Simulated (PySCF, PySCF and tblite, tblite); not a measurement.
# C₆H₉F₃O: conformers and averaged spectra, part 2 of 3

PySCF and tblite. Atoms count from 0.

## 10. Single-point energy, conformer 2: PBE0/def2-SVPD

The job: settings as JSON, then the geometry in Å.

```
{"job": {"xc": "PBE0", "basis": "def2-SVPD", "kind": "sp"}, "charge": 0, "multiplicity": 1}
F      2.385311     1.511376    -0.230966
C      1.694386     0.444275    -0.649762
F      0.973025     0.839372    -1.710756
F      2.582482    -0.450368    -1.097040
C      0.852962    -0.135631     0.469188
C     -0.110815     0.889412     1.077311
C     -1.385270     1.043687     0.257793
O     -2.010721    -0.194491     0.042515
C     -1.202394    -1.076890    -0.691415
C      0.090354    -1.397541     0.048170
H      1.603162    -0.411856     1.227782
H     -0.387943     0.532109     2.081732
H      0.387568     1.862237     1.206776
H     -1.167091     1.538303    -0.708742
H     -2.107487     1.674701     0.796293
H     -0.982406    -0.656150    -1.691766
H     -1.790102    -1.994642    -0.840726
H      0.730774    -2.056097    -0.558502
H     -0.165596    -1.952554     0.964651
```

What it wrote:

```text
coarse grid: 16440 points
cycle   1  E = -607.5210848929  dE =  1.487e+00  |g| = 9.327e-01  |ddm| = 6.180e+00
cycle   2  E = -607.3629367855  dE =  1.581e-01  |g| = 1.364e+00  |ddm| = 2.801e+00
cycle   3  E = -607.6786103979  dE = -3.157e-01  |g| = 9.040e-02  |ddm| = 1.710e+00
cycle   4  E = -607.6797946152  dE = -1.184e-03  |g| = 5.065e-02  |ddm| = 1.879e-01
cycle   5  E = -607.6803056108  dE = -5.110e-04  |g| = 1.068e-02  |ddm| = 8.202e-02
cycle   6  E = -607.6803244545  dE = -1.884e-05  |g| = 2.967e-03  |ddm| = 2.387e-02
cycle   7  E = -607.6803261060  dE = -1.651e-06  |g| = 5.774e-04  |ddm| = 4.458e-03
final grid: 161616 points
cycle   8  E = -607.7716471720  dE = -6.464e-05  |g| = 1.144e-02  |ddm| = 1.929e-01
cycle   9  E = -607.7716198601  dE =  2.731e-05  |g| = 1.670e-02  |ddm| = 3.807e-02
cycle  10  E = -607.7716741440  dE = -5.428e-05  |g| = 1.072e-03  |ddm| = 2.197e-02
cycle  11  E = -607.7716743812  dE = -2.371e-07  |g| = 3.821e-04  |ddm| = 2.395e-03
cycle  12  E = -607.7716744106  dE = -2.943e-08  |g| = 8.666e-05  |ddm| = 7.051e-04
cycle  13  E = -607.7716744118  dE = -1.239e-09  |g| = 2.969e-05  |ddm| = 2.078e-04
cycle  14  E = -607.7716744120  dE = -1.567e-10  |g| = 5.953e-06  |ddm| = 5.045e-05
converged SCF energy = -607.7716744120
```

It took 33 s on 1 thread of Arm Neoverse V1, shared host; peak memory 1.1 GiB.

In short: HOMO -7.54 eV, LUMO 0.51 eV; dipole 1.47 D.

## 11. Shieldings, conformer 3: PBE0/pcSseg-1

The job: settings as JSON, then the geometry in Å.

```
{"job": {"xc": "PBE0", "basis": "pcSseg-1", "kind": "nmr", "pop": false}, "charge": 0, "multiplicity": 1}
F      2.965073     0.098766    -0.490953
C      2.000863     0.804574     0.110009
F      2.250717     0.773706     1.426583
F      2.132948     2.076062    -0.286746
C      0.630607     0.264056    -0.217151
C      0.503032    -1.221937     0.145383
C     -0.977909    -1.574924     0.332426
O     -1.788801    -0.770081    -0.480344
C     -1.833992     0.565110    -0.040468
C     -0.474741     1.060575     0.467215
H      0.523912     0.380693    -1.308047
H      0.957014    -1.834892    -0.646737
H      1.055340    -1.432688     1.075704
H     -1.271808    -1.469548     1.396496
H     -1.172532    -2.619027     0.048674
H     -2.600995     0.687880     0.750629
H     -2.159431     1.158018    -0.909297
H     -0.383147     0.925602     1.557069
H     -0.365950     2.137304     0.272104
```

What it wrote:

```text
coarse grid: 16440 points
cycle   1  E = -607.8629629293  dE =  1.570e+00  |g| = 9.875e-01  |ddm| = 3.830e+00
cycle   2  E = -607.7009619404  dE =  1.620e-01  |g| = 1.438e+00  |ddm| = 1.602e+00
cycle   3  E = -608.0296368275  dE = -3.287e-01  |g| = 7.966e-02  |ddm| = 1.063e+00
cycle   4  E = -608.0304784053  dE = -8.416e-04  |g| = 4.793e-02  |ddm| = 9.831e-02
cycle   5  E = -608.0309475027  dE = -4.691e-04  |g| = 9.968e-03  |ddm| = 4.736e-02
cycle   6  E = -608.0309627508  dE = -1.525e-05  |g| = 3.090e-03  |ddm| = 8.134e-03
cycle   7  E = -608.0309644379  dE = -1.687e-06  |g| = 4.629e-04  |ddm| = 2.310e-03
final grid: 161616 points
cycle   8  E = -608.1219353204  dE = -6.984e-05  |g| = 1.136e-02  |ddm| = 3.819e-02
cycle   9  E = -608.1219118700  dE =  2.345e-05  |g| = 1.625e-02  |ddm| = 1.941e-02
cycle  10  E = -608.1219611487  dE = -4.928e-05  |g| = 1.083e-03  |ddm| = 1.162e-02
cycle  11  E = -608.1219613765  dE = -2.279e-07  |g| = 3.683e-04  |ddm| = 1.493e-03
cycle  12  E = -608.1219614020  dE = -2.543e-08  |g| = 9.879e-05  |ddm| = 4.104e-04
cycle  13  E = -608.1219614035  dE = -1.513e-09  |g| = 2.702e-05  |ddm| = 9.576e-05
cycle  14  E = -608.1219614036  dE = -1.153e-10  |g| = 6.559e-06  |ddm| = 1.905e-05
converged SCF energy = -608.1219614036

GIAO shielding tensors (ppm)
atom      isotropic    diamagn.    paramagn.     s11        s22        s33       span
  0 F      263.371     472.832    -209.461    174.810    271.063    344.241    169.431
  1 C       50.798     245.319    -194.521     44.985     48.065     59.342     14.357
  2 F      274.483     474.599    -200.116    191.702    288.273    343.474    151.773
  3 F      264.266     472.743    -208.477    174.810    270.354    347.633    172.823
  4 C      149.159     250.980    -101.821    140.073    142.341    165.063     24.989
  5 C      159.516     248.593     -89.077    145.270    165.444    167.835     22.565
  6 C      123.086     244.347    -121.261     97.318    108.339    163.601     66.283
  7 O      318.994     396.143     -77.149    274.155    321.303    361.525     87.370
  8 C      119.597     240.974    -121.377     94.256    103.594    160.942     66.686
  9 C      162.422     250.638     -88.216    153.525    164.959    168.783     15.258
 10 H       29.211      32.408      -3.197     25.754     28.333     33.545      7.792
 11 H       29.211      30.556      -1.345     23.871     28.309     35.453     11.583
 12 H       30.023      30.910      -0.887     25.422     29.867     34.780      9.357
 13 H       28.128      29.502      -1.373     23.400     27.398     33.587     10.186
 14 H       27.550      27.915      -0.365     22.650     26.490     33.512     10.862
 15 H       27.497      27.892      -0.394     22.142     26.833     33.517     11.375
 16 H       27.465      28.472      -1.006     22.301     26.549     33.547     11.245
 17 H       29.834      31.859      -2.026     25.583     29.226     34.692      9.109
 18 H       29.724      30.857      -1.133     24.744     29.139     35.290     10.546
```

It took 46 s on 1 thread of Arm Neoverse V1, shared host; peak memory 1.1 GiB.

This run: HOMO -7.53 eV, LUMO 1.22 eV; dipole 1.50 D.

## 12. Single-point energy, conformer 3: PBE0/def2-SVPD

The job, as its differences from that of step 11:

```diff
@@ -1,2 +1,2 @@
-{"job": {"xc": "PBE0", "basis": "pcSseg-1", "kind": "nmr", "pop": false}, "charge": 0, "multiplicity": 1}
+{"job": {"xc": "PBE0", "basis": "def2-SVPD", "kind": "sp"}, "charge": 0, "multiplicity": 1}
 F      2.965073     0.098766    -0.490953
```

What it wrote:

```text
coarse grid: 16440 points
cycle   1  E = -607.5175208708  dE =  1.489e+00  |g| = 9.317e-01  |ddm| = 6.619e+00
cycle   2  E = -607.3595631952  dE =  1.580e-01  |g| = 1.362e+00  |ddm| = 2.888e+00
cycle   3  E = -607.6745585767  dE = -3.150e-01  |g| = 8.969e-02  |ddm| = 1.840e+00
cycle   4  E = -607.6757191583  dE = -1.161e-03  |g| = 4.985e-02  |ddm| = 2.139e-01
cycle   5  E = -607.6762127650  dE = -4.936e-04  |g| = 1.089e-02  |ddm| = 8.243e-02
cycle   6  E = -607.6762317002  dE = -1.894e-05  |g| = 3.159e-03  |ddm| = 2.597e-02
cycle   7  E = -607.6762336742  dE = -1.974e-06  |g| = 4.776e-04  |ddm| = 5.275e-03
final grid: 161616 points
cycle   8  E = -607.7669550657  dE = -7.425e-05  |g| = 1.081e-02  |ddm| = 2.286e-01
cycle   9  E = -607.7669333442  dE =  2.172e-05  |g| = 1.537e-02  |ddm| = 3.636e-02
cycle  10  E = -607.7669793489  dE = -4.600e-05  |g| = 1.065e-03  |ddm| = 2.078e-02
cycle  11  E = -607.7669795791  dE = -2.302e-07  |g| = 3.852e-04  |ddm| = 2.340e-03
cycle  12  E = -607.7669796087  dE = -2.965e-08  |g| = 1.006e-04  |ddm| = 8.400e-04
cycle  13  E = -607.7669796105  dE = -1.764e-09  |g| = 2.899e-05  |ddm| = 2.537e-04
cycle  14  E = -607.7669796107  dE = -1.455e-10  |g| = 6.631e-06  |ddm| = 6.109e-05
converged SCF energy = -607.7669796107
```

Run time: 34 s. Hardware: 1 thread of Arm Neoverse V1, shared host; peak memory 1.1 GiB.

Key values: HOMO -7.61 eV, LUMO 0.53 eV; dipole 1.61 D.

## 13. Couplings, conformer 1: B3LYP/pcJ-1+pcSseg-1

The job: settings as JSON, then the geometry in Å.

```
{"job": {"xc": "B3LYP", "basis": {"default": "pcSseg-1", "H": "pcJ-1", "F": "pcJ-1"}, "nuclei": ["H", "F", "P", "Si", "B"], "kind": "j"}, "charge": 0, "multiplicity": 1}
F      2.658328     0.747232     1.204717
C      2.136615    -0.105629     0.315672
F      2.567321     0.270164    -0.894390
F      2.659322    -1.311669     0.566344
C      0.628173    -0.130247     0.394670
C      0.023582     1.256266     0.185018
C     -1.494550     1.163952     0.196084
O     -1.970725     0.251283    -0.754796
C     -1.496787    -1.049249    -0.533949
C      0.021371    -1.119973    -0.597244
H      0.398906    -0.467464     1.421656
H      0.368943     1.953664     0.963413
H      0.354597     1.653239    -0.788575
H     -1.946132     2.137797    -0.042272
H     -1.841797     0.874812     1.211437
H     -1.948646    -1.688670    -1.306030
H     -1.845874    -1.421170     0.453336
H      0.352374    -0.860903    -1.616186
H      0.365173    -2.144186    -0.386366
```

What it wrote:

```text
coarse grid: 16440 points
cycle   1  E = -608.5136124742  dE =  1.497e+00  |g| = 1.067e+00  |ddm| = 3.515e+00
cycle   2  E = -608.2621193003  dE =  2.515e-01  |g| = 1.671e+00  |ddm| = 1.872e+00
cycle   3  E = -608.7039211443  dE = -4.418e-01  |g| = 1.094e-01  |ddm| = 1.299e+00
cycle   4  E = -608.7054791157  dE = -1.558e-03  |g| = 6.872e-02  |ddm| = 1.355e-01
cycle   5  E = -608.7063935862  dE = -9.145e-04  |g| = 1.327e-02  |ddm| = 6.058e-02
cycle   6  E = -608.7064192105  dE = -2.562e-05  |g| = 4.487e-03  |ddm| = 1.097e-02
cycle   7  E = -608.7064230081  dE = -3.798e-06  |g| = 5.828e-04  |ddm| = 3.458e-03
final grid: 161616 points
cycle   8  E = -608.8041456077  dE = -1.612e-04  |g| = 9.347e-03  |ddm| = 3.025e-02
cycle   9  E = -608.8041275786  dE =  1.803e-05  |g| = 1.373e-02  |ddm| = 1.549e-02
cycle  10  E = -608.8041619370  dE = -3.436e-05  |g| = 8.728e-04  |ddm| = 9.420e-03
cycle  11  E = -608.8041620375  dE = -1.005e-07  |g| = 5.136e-04  |ddm| = 1.320e-03
cycle  12  E = -608.8041620888  dE = -5.137e-08  |g| = 9.007e-05  |ddm| = 5.312e-04
cycle  13  E = -608.8041620901  dE = -1.242e-09  |g| = 3.247e-05  |ddm| = 8.114e-05
cycle  14  E = -608.8041620903  dE = -1.824e-10  |g| = 4.040e-06  |ddm| = 2.154e-05
converged SCF energy = -608.8041620903

Indirect spin-spin couplings (Hz)
  i      j    bonds     total        FC       PSO       DSO        SD
  0 F    2 F    2     58.805    41.749   -31.096    -0.199    48.351
  0 F    3 F    2     66.913    42.827   -24.800    -0.254    49.139
  0 F   10 H    3      1.715     1.519     0.169     0.532    -0.505
  0 F   11 H    4      1.192     1.565    -1.744     1.556    -0.185
  0 F   13 H    5     -0.265    -0.164     0.532    -0.628    -0.005
  0 F   14 H    5     -0.211    -0.051     0.174    -0.279    -0.054
  0 F   15 H    5      2.491     2.521     1.024    -1.119     0.065
  0 F   16 H    5      0.205     0.180     0.696    -0.670    -0.002
  0 F   17 H    4     -1.258    -0.826     0.826    -1.226    -0.032
  0 F   18 H    4     -1.736    -1.193     0.728    -1.211    -0.060
  2 F    3 F    2     58.445    41.445   -31.148    -0.201    48.350
  2 F   10 H    3     18.591    19.381     1.018    -1.887     0.079
  2 F   12 H    4      1.179     1.188    -1.459     1.684    -0.234
  2 F   14 H    5      2.051     2.196     0.852    -0.954    -0.043
  2 F   16 H    5      2.150     2.295     0.850    -0.949    -0.046
  2 F   17 H    4      1.326     1.373    -1.533     1.725    -0.239
  3 F   10 H    3      2.323     2.177     0.103     0.583    -0.540
  3 F   11 H    4     -1.733    -1.196     0.725    -1.193    -0.069
  3 F   12 H    4     -1.244    -0.807     0.830    -1.241    -0.026
  3 F   13 H    5      2.494     2.522     1.023    -1.118     0.067
  3 F   14 H    5      0.194     0.166     0.688    -0.656    -0.004
  3 F   15 H    5     -0.263    -0.160     0.541    -0.637    -0.007
  3 F   16 H    5     -0.200    -0.045     0.172    -0.272    -0.055
  3 F   18 H    4      1.007     1.347    -1.675     1.520    -0.185
 10 H   11 H    3      4.339     4.254    -0.486     0.570         -
 10 H   12 H    3     13.473    13.778     1.910    -2.215         -
 10 H   13 H    4     -0.521    -0.308     1.084    -1.297         -
 10 H   15 H    4     -0.523    -0.310     1.086    -1.299         -
 10 H   17 H    3     13.446    13.751     1.910    -2.215         -
 10 H   18 H    3      4.323     4.239    -0.480     0.563         -
 11 H   12 H    2    -14.502   -14.599     1.402    -1.305         -
 11 H   13 H    3      1.911     1.949     0.099    -0.137         -
 11 H   14 H    3      2.525     2.482    -0.190     0.233         -
 11 H   15 H    5      0.459     0.746     1.485    -1.772         -
 11 H   16 H    5     -0.220    -0.045     0.773    -0.948         -
 11 H   17 H    4     -0.634    -0.428     1.183    -1.389         -
 11 H   18 H    4      1.892     2.121     1.450    -1.679         -
 12 H   13 H    3      5.451     5.443    -0.188     0.195         -
 12 H   14 H    3     13.337    13.709     2.023    -2.394         -
 12 H   16 H    5     -0.302    -0.039     1.235    -1.497         -
 12 H   18 H    4     -0.636    -0.430     1.184    -1.390         -
 13 H   14 H    2    -13.218   -13.123     1.616    -1.711         -
 13 H   15 H    4      0.159     0.449     1.704    -1.994         -
 13 H   16 H    4     -0.755    -0.453     1.400    -1.702         -
 13 H   18 H    5      0.467     0.754     1.485    -1.772         -
 14 H   15 H    4     -0.754    -0.452     1.401    -1.703         -
 14 H   16 H    4      0.301     0.039    -1.613     1.875         -
 14 H   17 H    5     -0.303    -0.041     1.233    -1.496         -
 14 H   18 H    5     -0.220    -0.045     0.771    -0.946         -
 15 H   16 H    2    -13.221   -13.126     1.617    -1.712         -
 15 H   17 H    3      5.479     5.470    -0.194     0.203         -
 15 H   18 H    3      1.900     1.939     0.101    -0.140         -
 16 H   17 H    3     13.352    13.723     2.022    -2.393         -
 16 H   18 H    3      2.533     2.490    -0.187     0.230         -
 17 H   18 H    2    -14.516   -14.613     1.402    -1.304         -
```

Wall time 3.2 min (1 thread of Arm Neoverse V1, shared host); peak memory 1.3 GiB.

Key values: HOMO -7.38 eV, LUMO 0.97 eV; dipole 1.61 D.

## 14. Couplings, conformer 2: B3LYP/pcJ-1+pcSseg-1

The job: settings as JSON, then the geometry in Å.

```
{"job": {"xc": "B3LYP", "basis": {"default": "pcSseg-1", "H": "pcJ-1", "F": "pcJ-1"}, "nuclei": ["H", "F", "P", "Si", "B"], "kind": "j"}, "charge": 0, "multiplicity": 1}
F      2.385311     1.511376    -0.230966
C      1.694386     0.444275    -0.649762
F      0.973025     0.839372    -1.710756
F      2.582482    -0.450368    -1.097040
C      0.852962    -0.135631     0.469188
C     -0.110815     0.889412     1.077311
C     -1.385270     1.043687     0.257793
O     -2.010721    -0.194491     0.042515
C     -1.202394    -1.076890    -0.691415
C      0.090354    -1.397541     0.048170
H      1.603162    -0.411856     1.227782
H     -0.387943     0.532109     2.081732
H      0.387568     1.862237     1.206776
H     -1.167091     1.538303    -0.708742
H     -2.107487     1.674701     0.796293
H     -0.982406    -0.656150    -1.691766
H     -1.790102    -1.994642    -0.840726
H      0.730774    -2.056097    -0.558502
H     -0.165596    -1.952554     0.964651
```

What it wrote:

```text
coarse grid: 16440 points
cycle   1  E = -608.5098822899  dE =  1.477e+00  |g| = 1.068e+00  |ddm| = 3.465e+00
cycle   2  E = -608.2613792761  dE =  2.485e-01  |g| = 1.670e+00  |ddm| = 1.850e+00
cycle   3  E = -608.7003736753  dE = -4.390e-01  |g| = 1.058e-01  |ddm| = 1.268e+00
cycle   4  E = -608.7018279050  dE = -1.454e-03  |g| = 6.745e-02  |ddm| = 1.267e-01
cycle   5  E = -608.7027247254  dE = -8.968e-04  |g| = 1.284e-02  |ddm| = 5.868e-02
cycle   6  E = -608.7027493478  dE = -2.462e-05  |g| = 4.197e-03  |ddm| = 1.087e-02
cycle   7  E = -608.7027524759  dE = -3.128e-06  |g| = 6.518e-04  |ddm| = 3.473e-03
final grid: 161616 points
cycle   8  E = -608.8009045002  dE = -1.602e-04  |g| = 8.966e-03  |ddm| = 2.957e-02
cycle   9  E = -608.8008877346  dE =  1.677e-05  |g| = 1.321e-02  |ddm| = 1.489e-02
cycle  10  E = -608.8009195456  dE = -3.181e-05  |g| = 8.261e-04  |ddm| = 8.959e-03
cycle  11  E = -608.8009196347  dE = -8.906e-08  |g| = 4.945e-04  |ddm| = 1.268e-03
cycle  12  E = -608.8009196818  dE = -4.714e-08  |g| = 9.461e-05  |ddm| = 5.099e-04
cycle  13  E = -608.8009196832  dE = -1.386e-09  |g| = 3.068e-05  |ddm| = 8.388e-05
cycle  14  E = -608.8009196834  dE = -1.687e-10  |g| = 3.817e-06  |ddm| = 2.116e-05
converged SCF energy = -608.8009196834

Indirect spin-spin couplings (Hz)
  i      j    bonds     total        FC       PSO       DSO        SD
  0 F    2 F    2     61.158    40.466   -28.565    -0.067    49.324
  0 F    3 F    2     67.099    44.902   -25.605    -0.213    48.014
  0 F   10 H    3      2.299     2.079     0.213     0.569    -0.562
  0 F   11 H    4     -0.206     0.249     0.434    -0.739    -0.151
  0 F   12 H    4      1.352     1.763    -1.973     1.846    -0.283
  0 F   13 H    5      0.208    -0.071     0.241     0.200    -0.161
  0 F   15 H    5      0.783     0.934     0.737    -0.870    -0.018
  0 F   16 H    5      1.701     1.875     1.124    -1.308     0.011
  0 F   17 H    4     -2.037    -1.227     0.485    -1.238    -0.057
  0 F   18 H    4      4.663     4.573     1.211    -1.249     0.128
  2 F    3 F    2     61.420    41.259   -28.938    -0.069    49.169
  2 F   10 H    3     29.693    30.637     0.843    -1.872     0.085
  2 F   12 H    4      0.247    -0.040     0.292     0.193    -0.198
  2 F   13 H    5      9.006     9.611    -3.413     2.504     0.305
  2 F   14 H    5      2.376     2.444     0.511    -0.637     0.058
  2 F   15 H    5      9.042     9.660    -3.435     2.508     0.310
  2 F   16 H    5      2.398     2.473     0.499    -0.633     0.059
  2 F   17 H    4      0.234    -0.056     0.242     0.245    -0.197
  2 F   18 H    4     -0.231     0.005     1.194    -1.300    -0.130
  3 F   10 H    3      2.903     2.735     0.145     0.615    -0.592
  3 F   11 H    4      4.560     4.463     1.216    -1.245     0.126
  3 F   12 H    4     -2.047    -1.242     0.488    -1.228    -0.064
  3 F   13 H    5      0.736     0.900     0.732    -0.882    -0.014
  3 F   14 H    5      1.713     1.891     1.121    -1.310     0.012
  3 F   15 H    5      0.198    -0.072     0.284     0.145    -0.159
  3 F   17 H    4      1.192     1.558    -1.886     1.798    -0.277
  3 F   18 H    4     -0.303     0.140     0.442    -0.732    -0.152
 10 H   11 H    3      7.375     7.245    -0.742     0.872         -
 10 H   12 H    3      1.755     1.783    -0.017    -0.011         -
 10 H   13 H    4     -0.906    -0.679     1.298    -1.525         -
 10 H   14 H    4      0.647     0.840     1.299    -1.491         -
 10 H   15 H    4     -0.904    -0.677     1.298    -1.525         -
 10 H   16 H    4      0.608     0.799     1.294    -1.486         -
 10 H   17 H    3      1.735     1.763    -0.013    -0.015         -
 10 H   18 H    3      7.396     7.264    -0.751     0.883         -
 11 H   12 H    2    -15.878   -15.941     1.522    -1.459         -
 11 H   13 H    3     14.364    14.734     1.994    -2.363         -
 11 H   14 H    3      6.324     6.313    -0.201     0.212         -
 11 H   15 H    5     -0.297    -0.023     1.246    -1.520         -
 11 H   17 H    4     -0.521    -0.323     1.193    -1.390         -
 12 H   13 H    3      2.696     2.629    -0.370     0.437         -
 12 H   14 H    3      1.589     1.616     0.057    -0.084         -
 12 H   15 H    5     -0.248    -0.049     0.816    -1.016         -
 12 H   16 H    5      0.642     0.932     1.493    -1.782         -
 12 H   17 H    4      1.911     2.150     1.455    -1.694         -
 12 H   18 H    4     -0.521    -0.323     1.191    -1.388         -
 13 H   14 H    2    -13.431   -13.388     1.450    -1.493         -
 13 H   15 H    4      0.452     0.139    -1.945     2.259         -
 13 H   16 H    4     -0.717    -0.434     1.302    -1.584         -
 13 H   17 H    5     -0.246    -0.047     0.807    -1.006         -
 13 H   18 H    5     -0.296    -0.022     1.244    -1.518         -
 14 H   15 H    4     -0.713    -0.431     1.298    -1.580         -
 14 H   17 H    5      0.643     0.933     1.494    -1.784         -
 15 H   16 H    2    -13.426   -13.382     1.453    -1.497         -
 15 H   17 H    3      2.756     2.688    -0.376     0.444         -
 15 H   18 H    3     14.352    14.721     1.991    -2.361         -
 16 H   17 H    3      1.545     1.574     0.066    -0.095         -
 16 H   18 H    3      6.407     6.394    -0.213     0.226         -
 17 H   18 H    2    -15.930   -15.993     1.520    -1.458         -
```

Wall time 2.2 min (1 thread of Arm Neoverse V1, shared host); peak memory 1.2 GiB.

This run: HOMO -7.18 eV, LUMO 0.79 eV; dipole 1.39 D.

[end of part 2 of 3]
